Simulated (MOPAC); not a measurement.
# CH3Cl2NSn (SMILES [Cl][Sn]1([Cl])[CH2][NH]1): PM3

Aim: the electrostatic solvation energy at fixed shape (COSMO, methanol) of CH3Cl2NSn at PM3, from 2 runs. 

The results are computed with MOPAC 23.2.5.

7 further runs of the same task are left out: 3 that didn't finish, 4 set aside as unsound or not needed.

## 1. Starting point

CH3Cl2NSn: 8 atoms, total charge 0, spin state singlet. As SMILES, `[Cl][Sn]1([Cl])[CH2][NH]1`. The shape comes from a force field and isn't a relaxed structure.

Bond lengths: Cl1–Sn2 2.355 Å, Sn2–Cl3 2.327 Å, Sn2–C4 2.100 Å, Sn2–N5 2.140 Å, C4–N5 1.435 Å, C4–H6 1.063 Å, C4–H7 1.157 Å, N5–H8 1.002 Å. Some angles: Cl1–Sn2–Cl3 114.6°, Cl1–Sn2–C4 123.9°, Cl1–Sn2–N5 107.7°, Cl3–Sn2–C4 117.8°, Cl3–Sn2–N5 106.0°, C4–Sn2–N5 39.6°, Sn2–C4–N5 71.7°, Sn2–N5–C4 68.7°, Sn2–C4–H6 120.1°, Sn2–C4–H7 113.1°.

## 2. Energy and forces at PM3

Contents of job.mop:

```
DISP BONDS GRADIENTS 1SCF PM3 AUX(PRECISION=6) T=10M THREADS=1
CH3Cl2NSn gradient

Cl    -1.032700 +1    -2.547500 +1     1.047600 +1
Sn     0.436000 +1    -0.734700 +1     0.723500 +1
Cl     2.676500 +1    -1.326700 +1     0.515000 +1
C     -0.157500 +1     1.136200 +1    -0.023900 +1
N     -0.097800 +1     0.211900 +1    -1.120200 +1
H      0.536400 +1     1.940900 +1    -0.056800 +1
H     -1.259900 +1     1.392800 +1     0.215700 +1
H     -1.009000 +1    -0.130100 +1    -1.356800 +1
```

The run is started by

```bash
$ mopac job.mop
```

job.out:

```text
MOPAC v23.2.5
PM3 CALCULATION RESULTS
[...]
           Empirical Formula: C H3 N Cl2 Sn  =     8 atoms
      MOLECULAR POINT GROUP   :   C1
[...]
     SCF FIELD WAS ACHIEVED
[...]
                              SUM =          1.82976 KCAL/MOL = FINAL HEAT OF FORMATION
          TOTAL ENERGY            =      -1041.99583 EV
          ELECTRONIC ENERGY       =      -2806.62792 EV
          CORE-CORE REPULSION     =       1764.63209 EV
          COSMO AREA              =        146.31 SQUARE ANGSTROMS
          COSMO VOLUME            =        141.62 CUBIC ANGSTROMS
          GRADIENT NORM           =         99.77950          =       35.27738 PER ATOM
          IONIZATION POTENTIAL    =          9.469601 EV
          HOMO LUMO ENERGIES (EV) =         -9.470 -2.868
          NO. OF FILLED LEVELS    =         15
          MOLECULAR WEIGHT        =        218.6374         POINT GROUP:  C1
[...]
                             CARTESIAN COORDINATES
   1   Cl       -1.032700000    -2.547500000     1.047600000
   2   Sn        0.436000000    -0.734700000     0.723500000
   3   Cl        2.676500000    -1.326700000     0.515000000
   4    C       -0.157500000     1.136200000    -0.023900000
   5    N       -0.097800000     0.211900000    -1.120200000
   6    H        0.536400000     1.940900000    -0.056800000
   7    H       -1.259900000     1.392800000     0.215700000
   8    H       -1.009000000    -0.130100000    -1.356800000
           Empirical Formula: C H3 N Cl2 Sn  =     8 atoms
      MOLECULAR POINT GROUP   :   C1
[...]
              NET ATOMIC CHARGES AND DIPOLE CONTRIBUTIONS
  ATOM NO.   TYPE          CHARGE      No. of ELECS.   s-Pop       p-Pop
    1         Cl          -0.120220        7.1202     1.97915     5.14107
    2         Sn           0.197515        3.8025     1.23891     2.56357
    3         Cl          -0.109109        7.1091     1.97781     5.13130
    4          C          -0.050602        4.0506     1.21443     2.83617
    5          N          -0.191974        5.1920     1.60077     3.59121
    6          H           0.115072        0.8849     0.88493
    7          H           0.077963        0.9220     0.92204
    8          H           0.081356        0.9186     0.91864
 DIPOLE           X         Y         Z       TOTAL
 POINT-CHG.    -0.834     2.541     0.369     2.700
 HYBRID        -1.319    -0.201    -0.539     1.440
 SUM           -2.153     2.340    -0.170     3.185
[...]
 * JOB ENDED NORMALLY *
[...]
```

Wall time 0.04 s (1 thread of Arm Neoverse N1, shared host).

## 3. The energy at PM3 (COSMO methanol)

Contents of mol.mop:

```
bonds eps=32.6 1scf mozyme pm3 aux(precision=6) threads=1
CH3Cl2NSn charge 0
[Cl][Sn]1([Cl])[CH2][NH]1
Cl
Sn 1 r2
Cl 2 r3 1 a3
C 2 r4 3 a4 1 d4
N 4 r5 2 a5 3 d5
H 4 r6 5 a6 2 d6
H 4 r7 6 a7 5 d7
H 5 r8 4 a8 6 d8

r2 2.355497
r3 2.326752
a3 114.640560
r4 2.100266
a4 117.831010
d4 -159.514820
r5 1.435189
a5 71.722630
d5 81.373590
r6 1.063072
a6 115.894050
d6 115.213810
r7 1.156952
a7 117.417940
d7 -132.721280
r8 1.001613
a8 111.253860
d8 -144.984020
```

The run is started by

```bash
$ mopac mol.mop
```

mol.out:

```text
MOPAC v23.2.5
PM3 CALCULATION RESULTS
[...]
           Empirical Formula: C H3 N Cl2 Sn  =     8 atoms
      MOLECULAR POINT GROUP   :   C1
[...]
     SCF FIELD WAS ACHIEVED
[...]
          FINAL HEAT OF FORMATION =         -4.39073 KCAL/MOL =     -18.37082 KJ/MOL
          VAN DER WAALS AREA      =        146.50 SQUARE ANGSTROMS
          DIELECTRIC ENERGY       =         -0.35312 EV
          COSMO AREA              =        146.50 SQUARE ANGSTROMS
          COSMO VOLUME            =        140.88 CUBIC ANGSTROMS
          NO. OF FILLED LEVELS    =         15
[...]
                             CARTESIAN COORDINATES
   1   Cl        0.000000000     0.000000000     0.000000000
   2   Sn        2.355497000     0.000000000     0.000000000
   3   Cl        3.325576545     2.114880740     0.000000000
   4    C        3.528127479    -1.616649769     0.649998888
   5    N        3.004849923    -0.946568159     1.806259542
   6    H        4.584615674    -1.588145667     0.535359072
   7    H        3.005271902    -2.640149368     0.517301692
   8    H        2.206048323    -1.426428182     2.173518256
           Empirical Formula: C H3 N Cl2 Sn  =     8 atoms
              NET ATOMIC CHARGES AND DIPOLE CONTRIBUTIONS
  ATOM NO.   TYPE          CHARGE      No. of ELECS.   s-Pop       p-Pop
    1         Cl          -0.201004        7.2010     1.97784     5.22316
    2         Sn           0.292786        3.7072     1.24823     2.45898
    3         Cl          -0.209726        7.2097     1.97622     5.23350
    4          C          -0.006512        4.0065     1.21997     2.78654
    5          N          -0.243127        5.2431     1.60863     3.63449
    6          H           0.132432        0.8676     0.86757
    7          H           0.118333        0.8817     0.88167
    8          H           0.116817        0.8832     0.88318
 DIPOLE           X         Y         Z       TOTAL
 POINT-CHG.     2.205    -4.286    -0.276     4.828
 HYBRID        -1.144    -0.492     0.999     1.597
 SUM            1.061    -4.777     0.724     4.947
[...]
 * JOB ENDED NORMALLY *
[...]
```

Wall time 0.04 s (1 thread of Arm Neoverse N1, shared host).

## 4. What came out

Level: PM3.

| quantity | value |
| --- | --- |
| gas phase: total energy | -38.29264 Eh |
| gas phase: dipole moment | 3.18 D |
| gas phase: HOMO energy | -9.47 eV |
| gas phase: LUMO energy | -2.87 eV |
| gas phase: HOMO–LUMO gap | 6.60 eV |
| gas phase: heat of formation at this unrelaxed shape | 1.8 kcal/mol |
| gas phase: largest force on an atom | 3.443 eV/Å |
| COSMO, methanol: heat of formation | -4.4 kcal/mol |
| energy change from gas to solvent at fixed shape | -0.270 eV |

In words: The solvent model (COSMO, methanol) lowers the energy by 0.27 eV (−26.0 kJ/mol) at the same shape. It holds the electrostatic part alone, without cavity or dispersion terms. The largest force (gas phase) is 3.44 eV/Å: the shape isn't a stationary point for this species at this level.
